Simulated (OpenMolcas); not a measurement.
# GeClF (SMILES [F][Ge][Cl]): a chain of runs

Wanted: a single-point energy (HF/ANO-R0), then a single-point energy (CASSCF(2,2)/ANO-R1), then an energy scan (CASPT2(2,2)/ANO-R1), then the energy along one coordinate (SC-NEVPT2(2,2)/ANO-R1), then an energy scan (MC-PDFT[tPBE](2,2)/ANO-R1) of GeClF. 

The calculation is run with OpenMolcas 26.06.

## Step 1: Starting point

GeClF has 3 atoms, charge 0, and is taken as a singlet. SMILES: `[F][Ge][Cl]`. Geometry: relaxed at PBE0-D4/def2-TZVP.

Bond lengths: F1–Ge2 1.748 Å, Ge2–Cl3 2.180 Å. Angles: F1–Ge2–Cl3 98.3°.

## Step 2: The energy at HF/ANO-R0 (sfX2C) (run 1)

The input, struct.xyz:

```xyz
3

F      0.110400     1.418700     0.206200
Ge    -0.762800     0.035600    -0.410300
Cl     0.641600    -1.519100     0.191000
```

The input, step1.input:

```
&gateway
coord = struct.xyz
basis = ANO-R0
group = NoSym
&seward
&scf
prorbitals = 0
&localisation
occupied
freeze
pipek-mezey
&localisation
fileorb = $Project.LocOrb
virtual
pipek-mezey
```

Command:

```sh
$ export MOLCAS_MEM=1860
$ pymolcas step1.input > step1.log
```

Log:

```text
--- Start Module: gateway ---
[...]
--- Stop Module: gateway /rc=_RC_ALL_IS_WELL_ ---
[...]
      Basis functions           32
[...]
       Convergence after  12 Iterations
[...]
::    Total SCF energy                              -2657.4744168978
[...]
      Total spin, S                                     0.0000000000
[...]
      Total electronic charge=   58.000000
      Total            charge=   -0.000000
[...]
      Dipole Moment (debye):
      Origin of the operator (angstrom)=   -0.2491   -0.1840   -0.1543
                   X= -1.3399E+00               Y=  1.0390E+00               Z= -6.1956E-01           Total=  1.8052E+00
      Quadrupole Moment (debye*angstrom):
[...]
--- Start Module: localisation ---
[...]
--- Stop Module: localisation /rc=_RC_ALL_IS_WELL_ ---
--- Start Module: localisation ---
[...]
--- Stop Module: localisation /rc=_RC_ALL_IS_WELL_ ---
[...]
```

It took 6.3 s on 1 thread of AMD EPYC 7R43 (Zen 3), shared host; peak memory 0.41 GiB.

## Step 3: The energy at CASSCF(2,2)/ANO-R1 (sfX2C, RICD fitting) (run 2)

struct.xyz is that of step 2.

The input, step2.inp:

```
* ClFGe CASSCF

&GATEWAY
  COORD=struct.xyz
  BASIS=ANO-R0
  GROUP=NoSym

&SEWARD

&RASSCF
  FILEORB=$CurrDir/step1.LocOrb
  ALTER=2
  1 26 29
  1 30 32
  SPIN=1
  NACTEL=2 0 0
  INACTIVE=28
  RAS2=2
  ORBLISTING=Nothing
>>> COPY $Project.RunFile RUNFIL1
>>> COPY $Project.RasOrb INPORB

&GATEWAY
  COORD=struct.xyz
  BASIS=ANO-R1
  GROUP=NoSym
  RICD

&SEWARD
>>> COPY $Project.RunFile RUNFIL2

&EXPBAS

&RASSCF
  FILEORB=$Project.ExpOrb
  SPIN=1
  NACTEL=2 0 0
  INACTIVE=28
  RAS2=2
  ORBLISTING=Nothing
  ORBAPPEAR=Compact
```

Command:

```sh
$ export MOLCAS_MEM=1860
$ pymolcas step2.inp > step2.log
```

Log:

```text
--- Start Module: gateway ---
[...]
--- Stop Module: gateway /rc=_RC_ALL_IS_WELL_ ---
[...]
      Basis functions           32
[...]
      Number of active orbitals                  2
[...]
      Spin quantum number                      0.0
[...]
      Active orbitals                            2
[...]
      Number of CSFs                             3
[...]
      Number of root(s) required                 1
[...]
      Convergence after 14 iterations
[...]
      printout of CI-coefficients larger than  0.05 for root  1
      energy=   -2657.495289
      conf/sym  11     Coeff  Weight
             1  20   0.98909 0.97830
             3  02  -0.14732 0.02170
      Natural orbitals and occupation numbers for root  1
      sym 1:   1.956594   0.043406
      ************************************************************************************************************************
      *                                                    Final results                                                     *
[...]
::    RASSCF root number  1 Total energy:  -2657.49528929
[...]
      Basis functions           71
[...]
--- Start Module: expbas ---
[...]
--- Stop Module: expbas /rc=_RC_ALL_IS_WELL_ ---
--- Start Module: rasscf ---
[...]
      Convergence after 23 iterations
[...]
      Natural orbitals and occupation numbers for root  1
      sym 1:   1.982267   0.017733
      ************************************************************************************************************************
      *                                                    Final results                                                     *
[...]
::    RASSCF root number  1 Total energy:  -2657.73983002
[...]
      Total electronic charge=   58.000000
      Total            charge=   -0.000000
[...]
      Dipole Moment (debye):
      Origin of the operator (angstrom)=   -0.2491   -0.1840   -0.1543
                   X= -2.2291E+00               Y= -7.1816E-02               Z= -1.2166E+00           Total=  2.5406E+00
      Quadrupole Moment (debye*angstrom):
[...]
--- Stop Module: rasscf /rc=_RC_ALL_IS_WELL_ ---
[...]
```

Wall time 20 s (1 thread of AMD EPYC 7R43 (Zen 3), shared host); peak memory 0.41 GiB.

## Step 4: An energy scan at CASPT2(2,2)/ANO-R1 (sfX2C, RICD fitting, ipea shift 0.25 Eh, pt2 variant SS) (run 3)

The input, step3.input:

```
>>> COPY $CurrDir/step2.RasOrb $Project.RasOrb
>>> ForEach K in (1, 2, 3, 4, 5, 6, 7, 8, 9)
&gateway
coord=$CurrDir/point$K.xyz
basis=ANO-R1
group=NoSym
ricd
&seward
&rasscf
fileorb=$Project.RasOrb
spin=1
nactel=2 0 0
inactive=28
ras2=2
orblisting=Nothing
orbappear=Compact
&caspt2
imaginary=0.2
frozen=15
>>> EndDo
```

Command:

```sh
$ export MOLCAS_MEM=1860
$ pymolcas step3.input > step3.log
```

Log, shortened:

```text
[...]
      Basis functions           71
[...]
      Number of active orbitals                  2
[...]
      Spin quantum number                      0.0
[...]
      Active orbitals                            2
[...]
      Number of CSFs                             3
[...]
      Number of root(s) required                 1
[...]
      Convergence after 17 iterations
[...]
      Natural orbitals and occupation numbers for root  1
      sym 1:   1.988184   0.011816
      ************************************************************************************************************************
      *                                                    Final results                                                     *
[...]
::    RASSCF root number  1 Total energy:  -2657.72171616
[...]
      E2 (Variational):          -0.7592364633
[...]
::    CASPT2 Root  1     Total energy:  -2658.48095263
[...]
      Convergence after 15 iterations
[...]
      Natural orbitals and occupation numbers for root  1
      sym 1:   1.982268   0.017732
      ************************************************************************************************************************
      *                                                    Final results                                                     *
[...]
      Convergence after 25 iterations
[...]
      Natural orbitals and occupation numbers for root  1
      sym 1:   1.629917   0.370083
      ************************************************************************************************************************
      *                                                    Final results                                                     *
[...]
      Convergence after 14 iterations
[...]
      Natural orbitals and occupation numbers for root  1
      sym 1:   1.327543   0.672457
      ************************************************************************************************************************
      *                                                    Final results                                                     *
[...]
      Convergence after 13 iterations
[...]
::    RASSCF root number  1 Total energy:  -2657.59012475
[...]
::    CASPT2 Root  1     Total energy:  -2658.30497745
[...]
      Convergence after  7 iterations
[...]
::    RASSCF root number  1 Total energy:  -2657.58936262
[...]
      E2 (Variational):          -0.7139352266
[...]
::    CASPT2 Root  1     Total energy:  -2658.30329786
[...]
```

It took 2.2 min on 1 thread of AMD EPYC 7R43 (Zen 3), shared host; peak memory 0.16 GiB.

The scan, from its lowest point:

| Ge2–F1 (Å) | energy (kJ/mol) |
| --- | --- |
| 1.573 | 37.4 |
| 1.748 | 0.0 |
| 1.923 | 44.4 |
| 2.185 | 155.5 |
| 2.535 | 297.0 |
| 2.972 | 418.1 |
| 3.496 | 479.9 |
| 4.195 | 499.4 |
| 5.244 | 503.8 |

## Step 5: An energy scan at SC-NEVPT2(2,2)/ANO-R1 (sfX2C, RICD fitting, pt2 variant SC-NEVPT2) (run 4)

The input, step4.inp:

```
>>> COPY $CurrDir/step2.RasOrb $Project.RasOrb
>>> ForEach K in (1, 2, 3, 4, 5, 6, 7, 8, 9)

&GATEWAY
  COORD = $CurrDir/point$K.xyz
  BASIS = ANO-R1
  GROUP = NoSym
  RICD

&SEWARD

&RASSCF
  FILEORB = $Project.RasOrb
  SPIN = 1
  NACTEL = 2 0 0
  INACTIVE = 28
  RAS2 = 2
  ORBLISTING = Nothing
  ORBAPPEAR = Compact

&CASPT2
  SC-NEVPT2
  FROZEN = 15
>>> EndDo
```

Command:

```sh
$ export MOLCAS_MEM=1860
$ pymolcas step4.inp > step4.log
```

Log, shortened:

```text
[...]
      Basis functions           71
[...]
      Number of active orbitals                  2
[...]
      Spin quantum number                      0.0
[...]
      Active orbitals                            2
[...]
      Number of CSFs                             3
[...]
      Number of root(s) required                 1
[...]
      Convergence after 17 iterations
[...]
      Natural orbitals and occupation numbers for root  1
      sym 1:   1.988184   0.011816
      ************************************************************************************************************************
      *                                                    Final results                                                     *
[...]
::    RASSCF root number  1 Total energy:  -2657.72171616
[...]
      E2 (Variational):          -0.7574049577
[...]
::    SC-NEVPT2 Root  1     Total energy:  -2658.47899531
[...]
      Convergence after 15 iterations
[...]
      Natural orbitals and occupation numbers for root  1
      sym 1:   1.982268   0.017732
      ************************************************************************************************************************
      *                                                    Final results                                                     *
[...]
      Convergence after 25 iterations
[...]
      Natural orbitals and occupation numbers for root  1
      sym 1:   1.629917   0.370083
      ************************************************************************************************************************
      *                                                    Final results                                                     *
[...]
      Convergence after 14 iterations
[...]
      Natural orbitals and occupation numbers for root  1
      sym 1:   1.327543   0.672457
      ************************************************************************************************************************
      *                                                    Final results                                                     *
[...]
      Convergence after 13 iterations
[...]
::    RASSCF root number  1 Total energy:  -2657.59012475
[...]
::    SC-NEVPT2 Root  1     Total energy:  -2658.30238455
[...]
      Convergence after  7 iterations
[...]
::    RASSCF root number  1 Total energy:  -2657.58936262
[...]
      E2 (Variational):          -0.7114667365
[...]
::    SC-NEVPT2 Root  1     Total energy:  -2658.30082937
[...]
```

It took 2.1 min on 1 thread of AMD EPYC 7R43 (Zen 3), shared host; peak memory 0.16 GiB.

The scan, from its lowest point:

| Ge2–F1 (Å) | energy (kJ/mol) |
| --- | --- |
| 1.573 | 43.4 |
| 1.748 | 0.0 |
| 1.923 | 40.0 |
| 2.185 | 148.1 |
| 2.535 | 293.5 |
| 2.972 | 424.4 |
| 3.496 | 488.4 |
| 4.195 | 507.1 |
| 5.244 | 511.2 |

## Step 6: An energy scan at MC-PDFT[tPBE](2,2)/ANO-R1 (sfX2C, RICD fitting) (run 5)

The input, step5.input:

```
>>> COPY $CurrDir/step2.RasOrb $Project.RasOrb
>>> ForEach K in (1, 2, 3, 4, 5, 6, 7, 8, 9)
&gateway
coord=$CurrDir/point$K.xyz
basis=ANO-R1
group=NoSym
ricd
&seward
&rasscf
fileorb=$Project.RasOrb
spin=1
nactel=2 0 0
inactive=28
ras2=2
orblisting=Nothing
orbappear=Compact
&mcpdft
ksdft=T:PBE
>>> EndDo
```

Command:

```sh
$ export MOLCAS_MEM=1860
$ pymolcas step5.input > step5.log
```

Log, shortened:

```text
--- Start Module: gateway ---
[...]
      Basis functions           71
[...]
      Number of active orbitals                  2
[...]
      Spin quantum number                      0.0
[...]
      Active orbitals                            2
[...]
      Number of CSFs                             3
[...]
      Number of root(s) required                 1
[...]
      Convergence after 17 iterations
[...]
      Natural orbitals and occupation numbers for root  1
      sym 1:   1.988184   0.011816
      ************************************************************************************************************************
      *                                                    Final results                                                     *
[...]
::    RASSCF root number  1 Total energy:  -2657.72171616
[...]
::    MCPDFT root number  1 Total energy:  -2659.91130535
[...]
      Convergence after 15 iterations
[...]
      Natural orbitals and occupation numbers for root  1
      sym 1:   1.982268   0.017732
      ************************************************************************************************************************
      *                                                    Final results                                                     *
[...]
      Convergence after 25 iterations
[...]
      Natural orbitals and occupation numbers for root  1
      sym 1:   1.629917   0.370083
      ************************************************************************************************************************
      *                                                    Final results                                                     *
[...]
      Convergence after 14 iterations
[...]
      Natural orbitals and occupation numbers for root  1
      sym 1:   1.327543   0.672457
      ************************************************************************************************************************
      *                                                    Final results                                                     *
[...]
      Convergence after 13 iterations
[...]
::    RASSCF root number  1 Total energy:  -2657.59012475
[...]
::    MCPDFT root number  1 Total energy:  -2659.73414046
[...]
      Convergence after  7 iterations
[...]
::    RASSCF root number  1 Total energy:  -2657.58936262
[...]
      Total electronic charge=   58.000000
      Total            charge=   -0.000000
[...]
::    MCPDFT root number  1 Total energy:  -2659.73182522
[...]
```

Run time: 2.3 min. Hardware: 1 thread of AMD EPYC 7R43 (Zen 3), shared host; peak memory 0.16 GiB.

The scan, from its lowest point:

| Ge2–F1 (Å) | energy (kJ/mol) |
| --- | --- |
| 1.573 | 55.0 |
| 1.748 | 0.0 |
| 1.923 | 28.3 |
| 2.185 | 119.9 |
| 2.535 | 246.1 |
| 2.972 | 389.8 |
| 3.496 | 487.9 |
| 4.195 | 520.1 |
| 5.244 | 526.2 |

## Step 7: Results

| quantity | value |
| --- | --- |
| run 1, HF/ANO-R0: total energy | -2657.47442 Eh |
| run 1, HF/ANO-R0: dipole moment | 1.81 D |
| run 1, HF/ANO-R0: HOMO energy | -9.58 eV |
| run 1, HF/ANO-R0: LUMO energy | 0.94 eV |
| run 1, HF/ANO-R0: HOMO–LUMO gap | 10.52 eV |
| run 2, CASSCF(2,2)/ANO-R1: total energy | -2657.73983 Eh |
| run 2, CASSCF(2,2)/ANO-R1: dipole moment (CASSCF density) | 2.54 D |
| run 3, CASPT2(2,2)/ANO-R1: lowest energy of the scan | -2658.49519 Eh |
| run 4, SC-NEVPT2(2,2)/ANO-R1: lowest energy of the scan | -2658.49554 Eh |
| run 5, MC-PDFT[tPBE](2,2)/ANO-R1: lowest energy of the scan | -2659.93225 Eh |

**Reading.** Mulliken charges (run 1, HF/ANO-R0) run from -0.32 on F1 to +0.63 on Ge2; they depend strongly on the basis.
